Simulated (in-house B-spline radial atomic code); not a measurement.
# Mt²⁷⁺: binding energies from hole states, part 2 of 2

How tightly is each shell of Mt²⁷⁺ bound, and how much do the other electrons relax when one leaves?

Calculated with an in-house B-spline radial atomic code; Dirac-Coulomb Hartree-Fock. How tightly is each shell of Mt²⁷⁺ bound, and how much do the other electrons relax when one leaves?

**6. The 4d3/2 hole**

Settings of the run:

```ini
Z = 109
electrons = 81.0
configuration = 1s2 2s2 2p6 3s2 3p6 3d10 4s2 4p6 4d-3 4d+6 4f14 5s2 5p6 5d10 5f2 6s2
hamiltonian = dirac
method = hf
spin_polarised = False
nucleus = fermi
rms_radius = 6.019619753085271
mass_number = 277
atomic_mass = 277.153525
speed_of_light = 137.035999084
```

From the record:

```text
{
  "status": "converged",
  "scf [iteration, energy, orbital gradient]": [
    [1, -43458.2571351, 4.14],
    [2, -43547.9097556, 1.62],
    [3, -43558.7417775, 0.495],
    [4, -43559.8341308, 0.162],
    [5, -43559.9396635, 0.06],
    [6, -43559.9565213, 0.00312],
    [7, -43559.9565364, 0.000105],
    [8, -43559.9565365, 2.92e-06],
    [9, -43559.9565365, 1e-07]
  ],
  "energy [hartree]": {"total": -43559.9565365, "kinetic": 60433.1310828, "nuclear": -116614.49353, "coulomb": 13223.432812, "exact_exchange": -602.02690122},
  "breit [hartree]": {"gaunt": 79.39922, "retardation": -8.098724, "frequency_dependence": -2.260736},
  "qed [hartree]": {"self_energy": 75.01886, "uehling": -25.36176, "wichmann_kroll": 1.576785},
  "recoil [hartree]": 0.04347761,
  "total_with_corrections [hartree]": -43439.6394231,
  "orbitals [hartree, bohr; first row names the columns]": [
    ["name", "occ", "eps", "<r>"],
    ["1s1/2", 2.0, -6601.4035, 0.010342],
    ["2s1/2", 2.0, -1356.0157, 0.042438],
    ["2p1/2", 2.0, -1317.3728, 0.033251],
    ["2p3/2", 4.0, -975.58675, 0.046067],
    ["3s1/2", 2.0, -386.2388, 0.11193],
    ["3p1/2", 2.0, -368.05648, 0.10387],
    ["3p3/2", 4.0, -285.21952, 0.12656],
    ["3d3/2", 4.0, -257.37411, 0.10829],
    ["3d5/2", 6.0, -242.90547, 0.11443],
    ["4s1/2", 2.0, -131.0022, 0.23948],
    ["4p1/2", 2.0, -122.05115, 0.23533],
    ["4p3/2", 4.0, -98.425466, 0.27553],
    ["4d3/2", 3.0, -84.917462, 0.26809],
    ["4d5/2", 6.0, -80.938683, 0.27772],
    ["4f5/2", 6.0, -63.100427, 0.25693],
    ["4f7/2", 8.0, -62.100701, 0.26201],
    ["5s1/2", 2.0, -53.373638, 0.46743],
    ["5p1/2", 2.0, -49.302205, 0.47495],
    ["5p3/2", 4.0, -42.080145, 0.54243],
    ["5d3/2", 4.0, -35.858161, 0.56069],
    ["5d5/2", 6.0, -34.742122, 0.58039],
    ["5f5/2", 0.85714, -27.654431, 0.61437],
    ["5f7/2", 1.1429, -27.387045, 0.62266],
    ["6s1/2", 2.0, -27.029824, 0.82679]
  ],
  "sum_r [bohr^k]": {"-1": 1070.53, "1": 23.24525, "2": 11.14928},
  "energy_minus_base [hartree]": 82.0247251,
  "energy_minus_base_with_corrections [hartree]": 81.9023226
}
```

It took 0.79 s on 1 thread, shared host.

**7. The 4d5/2 hole**

The settings differ from step 6 so:

```diff
@@ -2,3 +2,3 @@
 electrons = 81.0
-configuration = 1s2 2s2 2p6 3s2 3p6 3d10 4s2 4p6 4d-3 4d+6 4f14 5s2 5p6 5d10 5f2 6s2
+configuration = 1s2 2s2 2p6 3s2 3p6 3d10 4s2 4p6 4d-4 4d+5 4f14 5s2 5p6 5d10 5f2 6s2
 hamiltonian = dirac
```

From the record:

```text
{
  "status": "converged",
  "scf [iteration, energy, orbital gradient]": [
    [1, -43463.0786125, 4.12],
    [2, -43552.0274373, 1.68],
    [3, -43562.7115463, 0.488],
    [4, -43563.7873765, 0.16],
    [5, -43563.8911987, 0.0622],
    [6, -43563.9078076, 0.0031],
    [7, -43563.907823, 0.000107],
    [8, -43563.907823, 3.28e-06],
    [9, -43563.907823, 1.04e-07]
  ],
  "energy [hartree]": {"total": -43563.907823, "kinetic": 60445.3609183, "nuclear": -116635.39614, "coulomb": 13228.4179933, "exact_exchange": -602.290594666},
  "breit [hartree]": {"gaunt": 79.45283, "retardation": -8.099306, "frequency_dependence": -2.257623},
  "qed [hartree]": {"self_energy": 75.00989, "uehling": -25.36128, "wichmann_kroll": 1.576758},
  "recoil [hartree]": 0.04346753,
  "total_with_corrections [hartree]": -43443.5430915,
  "orbitals [hartree, bohr; first row names the columns]": [
    ["name", "occ", "eps", "<r>"],
    ["1s1/2", 2.0, -6601.2079, 0.010342],
    ["2s1/2", 2.0, -1355.8586, 0.042438],
    ["2p1/2", 2.0, -1317.2675, 0.033254],
    ["2p3/2", 4.0, -975.38758, 0.046068],
    ["3s1/2", 2.0, -386.14261, 0.11194],
    ["3p1/2", 2.0, -367.98742, 0.10388],
    ["3p3/2", 4.0, -285.11599, 0.12656],
    ["3d3/2", 4.0, -257.38061, 0.10817],
    ["3d5/2", 6.0, -242.74896, 0.11456],
    ["4s1/2", 2.0, -130.95464, 0.23951],
    ["4p1/2", 2.0, -122.27189, 0.23541],
    ["4p3/2", 4.0, -98.260587, 0.27563],
    ["4d3/2", 4.0, -84.914077, 0.26692],
    ["4d5/2", 5.0, -80.874361, 0.2791],
    ["4f5/2", 6.0, -63.211585, 0.25709],
    ["4f7/2", 8.0, -61.943725, 0.26208],
    ["5s1/2", 2.0, -53.361042, 0.46753],
    ["5p1/2", 2.0, -49.317568, 0.47484],
    ["5p3/2", 4.0, -42.063066, 0.54262],
    ["5d3/2", 4.0, -35.886443, 0.56154],
    ["5d5/2", 6.0, -34.713422, 0.57955],
    ["5f5/2", 0.85714, -27.655644, 0.61433],
    ["5f7/2", 1.1429, -27.374996, 0.623],
    ["6s1/2", 2.0, -27.026422, 0.82688]
  ],
  "sum_r [bohr^k]": {"-1": 1070.722, "1": 23.24001, "2": 11.1481},
  "energy_minus_base [hartree]": 78.0734385,
  "energy_minus_base_with_corrections [hartree]": 77.9986542
}
```

Wall time 0.79 s (1 thread, shared host).

**8. The 4f5/2 hole**

The settings differ from step 7 so:

```diff
@@ -2,3 +2,3 @@
 electrons = 81.0
-configuration = 1s2 2s2 2p6 3s2 3p6 3d10 4s2 4p6 4d-4 4d+5 4f14 5s2 5p6 5d10 5f2 6s2
+configuration = 1s2 2s2 2p6 3s2 3p6 3d10 4s2 4p6 4d10 4f-5 4f+8 5s2 5p6 5d10 5f2 6s2
 hamiltonian = dirac
```

From the record:

```text
{
  "status": "converged",
  "scf [iteration, energy, orbital gradient]": [
    [1, -43481.7168963, 4.13],
    [2, -43570.2002723, 1.37],
    [3, -43580.5532011, 0.409],
    [4, -43581.6085842, 0.134],
    [5, -43581.7125617, 0.0525],
    [6, -43581.7286832, 0.00262],
    [7, -43581.7286996, 0.000117],
    [8, -43581.7286997, 2.36e-06],
    [9, -43581.7286997, 1.02e-07]
  ],
  "energy [hartree]": {"total": -43581.7286997, "kinetic": 60463.5025311, "nuclear": -116666.878125, "coulomb": 13224.9315198, "exact_exchange": -603.284625443},
  "breit [hartree]": {"gaunt": 79.52072, "retardation": -8.115555, "frequency_dependence": -2.260529},
  "qed [hartree]": {"self_energy": 75.01949, "uehling": -25.36048, "wichmann_kroll": 1.57671},
  "recoil [hartree]": 0.04347533,
  "total_with_corrections [hartree]": -43461.3048775,
  "orbitals [hartree, bohr; first row names the columns]": [
    ["name", "occ", "eps", "<r>"],
    ["1s1/2", 2.0, -6600.9125, 0.010342],
    ["2s1/2", 2.0, -1355.6735, 0.042442],
    ["2p1/2", 2.0, -1317.0196, 0.033257],
    ["2p3/2", 4.0, -975.25152, 0.046076],
    ["3s1/2", 2.0, -386.2754, 0.11196],
    ["3p1/2", 2.0, -368.05027, 0.10389],
    ["3p3/2", 4.0, -285.28573, 0.12659],
    ["3d3/2", 4.0, -257.38152, 0.10817],
    ["3d5/2", 6.0, -242.94431, 0.11448],
    ["4s1/2", 2.0, -131.1256, 0.23944],
    ["4p1/2", 2.0, -122.307, 0.23533],
    ["4p3/2", 4.0, -98.499091, 0.27544],
    ["4d3/2", 4.0, -84.842234, 0.26687],
    ["4d5/2", 6.0, -80.979379, 0.27762],
    ["4f5/2", 5.0, -63.290596, 0.25673],
    ["4f7/2", 8.0, -62.184135, 0.26174],
    ["5s1/2", 2.0, -53.38603, 0.46732],
    ["5p1/2", 2.0, -49.322704, 0.47475],
    ["5p3/2", 4.0, -42.086175, 0.54236],
    ["5d3/2", 4.0, -35.883745, 0.56151],
    ["5d5/2", 6.0, -34.745618, 0.58033],
    ["5f5/2", 0.85714, -27.644594, 0.61472],
    ["5f7/2", 1.1429, -27.398623, 0.62239],
    ["6s1/2", 2.0, -27.033202, 0.8267]
  ],
  "sum_r [bohr^k]": {"-1": 1071.011, "1": 23.24919, "2": 11.14926},
  "energy_minus_base [hartree]": 60.2525619,
  "energy_minus_base_with_corrections [hartree]": 60.2368682
}
```

Run time: 0.77 s. Hardware: 1 thread, shared host.

**9. The 4f7/2 hole**

The settings differ from step 8 so:

```diff
@@ -2,3 +2,3 @@
 electrons = 81.0
-configuration = 1s2 2s2 2p6 3s2 3p6 3d10 4s2 4p6 4d10 4f-5 4f+8 5s2 5p6 5d10 5f2 6s2
+configuration = 1s2 2s2 2p6 3s2 3p6 3d10 4s2 4p6 4d10 4f-6 4f+7 5s2 5p6 5d10 5f2 6s2
 hamiltonian = dirac
```

From the record:

```text
{
  "status": "converged",
  "scf [iteration, energy, orbital gradient]": [
    [1, -43483.5205279, 4.01],
    [2, -43571.4347204, 1.38],
    [3, -43581.6994841, 0.407],
    [4, -43582.7438536, 0.133],
    [5, -43582.8465638, 0.0528],
    [6, -43582.8625239, 0.0026],
    [7, -43582.8625402, 0.000116],
    [8, -43582.8625403, 2.18e-06],
    [9, -43582.8625403, 1.02e-07]
  ],
  "energy [hartree]": {"total": -43582.8625403, "kinetic": 60466.7064657, "nuclear": -116673.452662, "coulomb": 13227.242805, "exact_exchange": -603.3591491},
  "breit [hartree]": {"gaunt": 79.54597, "retardation": -8.115563, "frequency_dependence": -2.259844},
  "qed [hartree]": {"self_energy": 75.01523, "uehling": -25.36032, "wichmann_kroll": 1.576699},
  "recoil [hartree]": 0.04347171,
  "total_with_corrections [hartree]": -43462.4168972,
  "orbitals [hartree, bohr; first row names the columns]": [
    ["name", "occ", "eps", "<r>"],
    ["1s1/2", 2.0, -6600.8504, 0.010342],
    ["2s1/2", 2.0, -1355.6085, 0.042442],
    ["2p1/2", 2.0, -1316.9567, 0.033257],
    ["2p3/2", 4.0, -975.18422, 0.046075],
    ["3s1/2", 2.0, -386.22082, 0.11196],
    ["3p1/2", 2.0, -368.04695, 0.10391],
    ["3p3/2", 4.0, -285.19797, 0.12659],
    ["3d3/2", 4.0, -257.43993, 0.10822],
    ["3d5/2", 6.0, -242.80867, 0.11445],
    ["4s1/2", 2.0, -131.10368, 0.23946],
    ["4p1/2", 2.0, -122.38248, 0.23534],
    ["4p3/2", 4.0, -98.44331, 0.27549],
    ["4d3/2", 4.0, -84.990773, 0.26678],
    ["4d5/2", 6.0, -80.857712, 0.27775],
    ["4f5/2", 6.0, -63.331011, 0.25678],
    ["4f7/2", 7.0, -62.120867, 0.26181],
    ["5s1/2", 2.0, -53.381253, 0.46736],
    ["5p1/2", 2.0, -49.331616, 0.4747],
    ["5p3/2", 4.0, -42.078391, 0.54245],
    ["5d3/2", 4.0, -35.89456, 0.5614],
    ["5d5/2", 6.0, -34.733516, 0.5805],
    ["5f5/2", 0.85714, -27.670666, 0.61398],
    ["5f7/2", 1.1429, -27.37395, 0.62309],
    ["6s1/2", 2.0, -27.031814, 0.82674]
  ],
  "sum_r [bohr^k]": {"-1": 1071.071, "1": 23.24697, "2": 11.14901},
  "energy_minus_base [hartree]": 59.1187213,
  "energy_minus_base_with_corrections [hartree]": 59.1248485
}
```

It took 0.78 s on 1 thread, shared host.

**10. What the holes cost**

This closing draws on all 2 parts.

| hole | ΔSCF (eV) | with Breit, QED, recoil (eV) | −ε of the parent (eV) | −ε less ΔSCF (eV) |
| --- | --- | --- | --- | --- |
| 3d5/2 | 6494.89 | 6483.22 | 6524.61 | 29.72 |
| 4s | 3482.83 | 3470.07 | 3493.87 | 11.04 |
| 4p1/2 | 3243.91 | 3231.24 | 3255.37 | 11.47 |
| 4p3/2 | 2601.24 | 2595.97 | 2610.06 | 8.82 |
| 4d3/2 | 2232.01 | 2228.68 | 2241.45 | 9.44 |
| 4d5/2 | 2124.49 | 2122.45 | 2133.25 | 8.76 |
| 4f5/2 | 1639.56 | 1639.13 | 1649.75 | 10.20 |
| 4f7/2 | 1608.70 | 1608.87 | 1618.52 | 9.82 |

**Reading.** Koopmans' values overshoot, as they freeze the orbitals; relaxation lowers the cost by 29.7 eV for 3d5/2 and 9.82 eV for 4f7/2. The spin-orbit splitting of the 4f hole is 30.26 eV with those corrections. Two partly filled shells share a symmetry and can mix in the average, which may lower the energy, in these hole states: 4f5/2; 4f7/2. Values are for the free ion, measured from the vacuum level.
